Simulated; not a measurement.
# V: one candidate structure

Aim: relax V from this start, hcp type (P6_3/mmc, No. 194), and see where it ends.

Method: DFT PBEsol, scalar-relativistic, plane waves, PAW.

## (1) The structure to begin with

The structure is hexagonal, space group P6_3/mmc (No. 194). Conventional cell: a = 2.782 Å, b = 2.782 Å, c = 4.515 Å, α = 90.00°, β = 90.00°, γ = 120.00°. V (site symmetry -6m2) is surrounded by 12 V at 2.77 to 2.78 Å.

Coordinates:

```
CELL_PARAMETERS angstrom
2.78202 0.00000 0.00000
-1.39101 2.40930 0.00000
0.00000 0.00000 4.51537
ATOMIC_POSITIONS crystal
V 0.33333 0.66667 0.25000
V 0.66667 0.33333 0.75000
```

## (2) Probe: one point at the start

Contents of input.yaml:

```yaml
crystal:
  lattice:
    - [2.7820201497, 0.0, 0.0]
    - [-1.3910100748, 2.4093001234, 0.0]
    - [0.0, 0.0, 4.5153660373]
  atoms:
    - { symbol: V, position: [0.3333333333, 0.6666666667, 0.25], spin: 2.0 }
    - { symbol: V, position: [0.6666666667, 0.3333333333, 0.75], spin: 2.0 }
basis:
  ecutwfc: 420
kpoints:
  mp_grid: { grid: [9, 9, 4] }
hamiltonian:
  xc: pbesol
scf:
  occupations: { method: gaussian, width: 0.1 }
  lower_state_search: "off"
output:
  forces: true
  stress: true
  eigenvalues: true
  populations: true
magnetization:
  spin_polarized: true
```

What it wrote, shortened:

```text
Warning: RAYON_NUM_THREADS=1 ignored (pool sized by the plan → 1); use --threads N
[...]
Pseudopotentials: kind: paw
Pseudopotential: V, paw, valence charge 13, recommended cutoff 420 eV (normal), V.paw
Functional definition: PBEsol
[...]
Crystal: 2 atoms, lattice volume = 30.265 Å³
Basis set: ecut = 420 eV, 591 PW (Γ), exchange–correlation on 40×40×64 points (8 copies of the dense FFT grid, shifted against one another)
Bands: 19, of which v1, the nominal top of the filled ones, is band 13 counted from 1 (12 counted from 0)
Symmetry: 24 space group operations
Space group: P63/mmc (ITA 194), of the structure as read, at distance tolerance 3.1e-5 Å
Magnetic group: BNS 194.263 (UNI 1493), of the structure as read, at distance tolerance 3.1e-5 Å
k-points: 36 of 324
[...]
Starting moments: Σ|m| = 4 μB on 2 of 2 sites
[...]
WARN: the starting moments were not kept: the SCF closed with an absolute magnetisation of 6.8e-6 μB, where they sum to 4 μB in size (2 sites). That is at most 0.1 of that sum. Measured as dr2_m measures the in/out step, that magnetisation stands 1.1e-11 eV from none, at or under the [...]
Free energy (F): -5769.737757 eV
[...]
E sigma→0 (E₀):  -5769.726730 eV
Entropy (-TS):   -0.022054 eV (-11.027 meV/atom)
Fermi energy:    14.647577 eV
[...]
--- Forces (eV/Å), atoms counted from 1 ---
  atom   1  V      0.00000000    -0.00000000     0.00000000
  atom   2  V      0.00000000     0.00000000    -0.00000000
[...]
--- Stress (GPa, compression-positive) ---
      -21.348515       0.000000      -0.000000
        0.000000     -21.348515       0.000000
       -0.000000       0.000000     -12.932520
  P = ⅓ Tr σ = -18.5432 GPa (-185.432 kbar)
--- Band table (eV; the first three rows and the last of 72) ---
  k-point 0 ↑: bands = ["-49.2558", "-49.1357", "-23.4053", "-22.9358", "-22.9358", "-22.8514", "-22.8514", "-22.7678", "7.9475", "11.5110", "14.7927", "14.7927", "14.8253", "15.2219", "15.2219", "15.2349", "15.7631", "15.7631", "17.1515"]
[...]
--- Löwdin populations: 2 sites ---
  site symbol       q [e]    m [muB]
     0      V     12.8465    -0.0000
     1      V     12.8465    -0.0000
  spilling = 0.011804 (of n_electrons = 26.000000)
```

Run time: 2.9 s. Hardware: 1 thread of an x86-64 CPU, shared host; peak memory 0.42 GiB.

Site by site:

| atom | Löwdin electrons |
| --- | --- |
| V1 | 12.85 |
| V2 | 12.85 |

The Löwdin counts miss 0.31 of the 26 electrons, which the atomic orbitals do not span, so they are no charges.

The probe gives pressure -18.5 GPa, largest force 0.00 eV/Å, gap on this mesh none (metal). With stress or forces this large, a rough relaxation on a coarse mesh goes ahead of the careful one.

[end of part 1 of 3]
